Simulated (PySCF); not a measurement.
# CaI: changing the method

Aim: see what other levels and later steps give for CaI.

The runs use PySCF 2.14.0; method and basis as typed in the scripts.

7 further runs of the same task are left out: 2 for a known fault of the program, 5 that didn't finish.

### 1 Where the work starts

CaI: 2 atoms, charge 0, spin multiplicity 2.

Bond lengths: Ca1–I2 2.427 Å.

### 2 The run that the others are compared with

File input.py:

```python
from pyscf import gto, scf, mp

mol = gto.M(
    atom='Ca 0 0 0; I 0 0 2.427',
    basis='def2-svp',
    ecp={'I': 'def2-svp'},
    charge=0,
    spin=1,
    symmetry=True,
    verbose=4,
)
mf = scf.UHF(mol)
mf.kernel()
mp.MP2(mf, frozen=9).kernel()
mf.dip_moment()
print('orbital energies (hartree):', [e[max(0, n-3):n+3].round(4) for e, n in zip(mf.mo_energy, mol.nelec)])
```

Started as:

```
$ OMP_NUM_THREADS=1 python input.py
```

Output:

```text
[lines on the frontier levels of each cycle are left out]
PySCF version 2.14.0

[INPUT] verbose = 4
[INPUT] num. atoms = 2
[INPUT] num. electrons = 45
[INPUT] charge = 0
[INPUT] spin (= nelec alpha-beta = 2S) = 1
[INPUT] symmetry True subgroup None
[INPUT] Mole.unit = angstrom
[INPUT] Symbol           X                Y                Z      unit          X                Y                Z       unit  Magmom
[INPUT]  1 Ca     0.000000000000   0.000000000000   0.000000000000 AA    0.000000000000   0.000000000000   0.000000000000 Bohr   0.0
[INPUT]  2 I      0.000000000000   0.000000000000   2.427000000000 AA    0.000000000000   0.000000000000   4.586365304319 Bohr   0.0

nuclear repulsion = 109.018790877627
point group symmetry = Coov
symmetry origin: [0.         0.         3.32982686]
symmetry axis x: [1. 0. 0.]
symmetry axis y: [0. 1. 0.]
symmetry axis z: [0. 0. 1.]
num. orbitals of irrep A1 = 20
num. orbitals of irrep E1x = 11
num. orbitals of irrep E1y = 11
num. orbitals of irrep E2x = 4
num. orbitals of irrep E2y = 4
number of shells = 20
number of NR pGTOs = 122
number of NR cGTOs = 50
basis = def2-svp
ecp = {'I': 'def2-svp'}

******** <class 'pyscf.scf.uhf_symm.SymAdaptedUHF'> ********
method = SymAdaptedUHF
initial guess = minao
damping factor = 0
level_shift factor = 0
DIIS = <class 'pyscf.scf.diis.CDIIS'>
diis_start_cycle = 1
diis_space = 8
diis_damp = 0
SCF conv_tol = 1e-09
SCF conv_tol_grad = None
SCF max_cycles = 50
direct_scf = True
direct_scf_tol = 1e-13
number electrons alpha = 23  beta = 22
Freeze 0 electrons in irreps []
    45 free electrons in irreps A1 E1x E1y E2x E2y
Set gradient conv threshold to 3.16228e-05
init E= -941.536518992081

cycle= 1 E= -972.272913816106  delta_E= -30.7  |g|= 1.58  |ddm|= 5.99
cycle= 2 E= -973.021131460015  delta_E= -0.748  |g|= 0.804  |ddm|= 4.59
cycle= 3 E= -973.347693402625  delta_E= -0.327  |g|= 0.0994  |ddm|= 1.37
cycle= 4 E= -973.360209631671  delta_E= -0.0125  |g|= 0.0254  |ddm|= 0.352
cycle= 5 E= -973.362446985305  delta_E= -0.00224  |g|= 0.0128  |ddm|= 0.163
cycle= 6 E= -973.363204824681  delta_E= -0.000758  |g|= 0.00653  |ddm|= 0.0851
cycle= 7 E= -973.363517153994  delta_E= -0.000312  |g|= 0.00383  |ddm|= 0.0524
cycle= 8 E= -973.363652361051  delta_E= -0.000135  |g|= 0.00142  |ddm|= 0.0462
cycle= 9 E= -973.363670452978  delta_E= -1.81e-05  |g|= 0.000335  |ddm|= 0.0199
cycle= 10 E= -973.363670978761  delta_E= -5.26e-07  |g|= 6.77e-05  |ddm|= 0.00414
cycle= 11 E= -973.363670989732  delta_E= -1.1e-08  |g|= 1.58e-05  |ddm|= 0.000846
cycle= 12 E= -973.363670990361  delta_E= -6.29e-10  |g|= 5.07e-06  |ddm|= 0.00015
Extra cycle  E= -973.363670990411  delta_E= -5e-11  |g|= 2.52e-06  |ddm|= 2.21e-05
converged SCF energy = -973.363670990411  <S^2> = 0.75083255  2S+1 = 2.0008324

******** <class 'pyscf.mp.ump2.UMP2'> ********
nocc = (np.int64(14), np.int64(13)), nmo = (41, 41)
frozen orbitals 9
E(UMP2) = -973.592087767553  E_corr = -0.228416777142746
E(SCS-UMP2) = -973.574233273195  E_corr = -0.21056228278464
E_corr(same-spin) = -0.0733129035999876
E_corr(oppo-spin) = -0.155103873542759
Dipole moment(X, Y, Z, Debye):  0.00000,  0.00000, -3.43893
orbital energies (hartree): [array([-0.3655, -0.3655, -0.2058,  0.0632,  0.0632,  0.0685]), array([-0.3833, -0.3655, -0.3655,  0.0051,  0.1116,  0.1182])]
```

Run time: 0.89 s. Hardware: 1 thread of Intel Xeon 6975P-C, shared host; peak memory 0.13 GiB.

In short: E(SCF) = -973.363671 Eh, 12 cycles, E(MP2) − E(SCF) = -0.22842 Eh, ⟨S²⟩ = 0.751, μ = 3.44 D (of the SCF density).

The bond length is a typed value, not an optimised one.

### 3 Gradient

Edit 1 changes step after the SCF: mp2 → gradient.

Edit input.py of step 2 so:

```diff
@@ -1,2 +1,2 @@
-from pyscf import gto, scf, mp
+from pyscf import gto, scf
 
@@ -13,3 +13,3 @@
 mf.kernel()
-mp.MP2(mf, frozen=9).kernel()
+mf.nuc_grad_method().kernel()
 mf.dip_moment()
```

Started as:

```
$ OMP_NUM_THREADS=1 python input.py
```

Output:

```text
[lines on the frontier levels of each cycle are left out]
[... 48 set-up lines left out, the same as in an earlier log ...]
init E= -941.536518992081

cycle= 1 E= -972.272913816106  delta_E= -30.7  |g|= 1.58  |ddm|= 5.99
cycle= 2 E= -973.021131460015  delta_E= -0.748  |g|= 0.804  |ddm|= 4.59
cycle= 3 E= -973.347693402625  delta_E= -0.327  |g|= 0.0994  |ddm|= 1.37
cycle= 4 E= -973.360209631671  delta_E= -0.0125  |g|= 0.0254  |ddm|= 0.352
cycle= 5 E= -973.362446985305  delta_E= -0.00224  |g|= 0.0128  |ddm|= 0.163
cycle= 6 E= -973.363204824681  delta_E= -0.000758  |g|= 0.00653  |ddm|= 0.0851
cycle= 7 E= -973.363517153994  delta_E= -0.000312  |g|= 0.00383  |ddm|= 0.0524
cycle= 8 E= -973.363652361051  delta_E= -0.000135  |g|= 0.00142  |ddm|= 0.0462
cycle= 9 E= -973.363670452978  delta_E= -1.81e-05  |g|= 0.000335  |ddm|= 0.0199
cycle= 10 E= -973.363670978761  delta_E= -5.26e-07  |g|= 6.77e-05  |ddm|= 0.00414
cycle= 11 E= -973.363670989732  delta_E= -1.1e-08  |g|= 1.58e-05  |ddm|= 0.000846
cycle= 12 E= -973.363670990361  delta_E= -6.29e-10  |g|= 5.07e-06  |ddm|= 0.00015
Extra cycle  E= -973.363670990411  delta_E= -5e-11  |g|= 2.52e-06  |ddm|= 2.21e-05
converged SCF energy = -973.363670990411  <S^2> = 0.75083255  2S+1 = 2.0008324

******** <class 'pyscf.grad.uhf.Gradients'> for <class 'pyscf.scf.uhf_symm.SymAdaptedUHF'> ********
unit = Eh/Bohr
--------------- SymAdaptedUHF gradients ---------------
         x                y                z
0 Ca     0.0000000000     0.0000000000     0.1292726122
1 I     0.0000000000     0.0000000000    -0.1292726122
----------------------------------------------
Dipole moment(X, Y, Z, Debye):  0.00000,  0.00000, -3.43893
orbital energies (hartree): [array([-0.3655, -0.3655, -0.2058,  0.0632,  0.0632,  0.0685]), array([-0.3833, -0.3655, -0.3655,  0.0051,  0.1116,  0.1182])]
```

It took 2.2 s on 1 thread of Intel Xeon 6975P-C, shared host.

This run: E(SCF) = -973.363671 Eh (no change), 12 cycles, ⟨S²⟩ = 0.751, μ = 3.44 D, gradient on the second atom -0.1293 Eh/bohr.

(Part 1 of 3 ends here.)
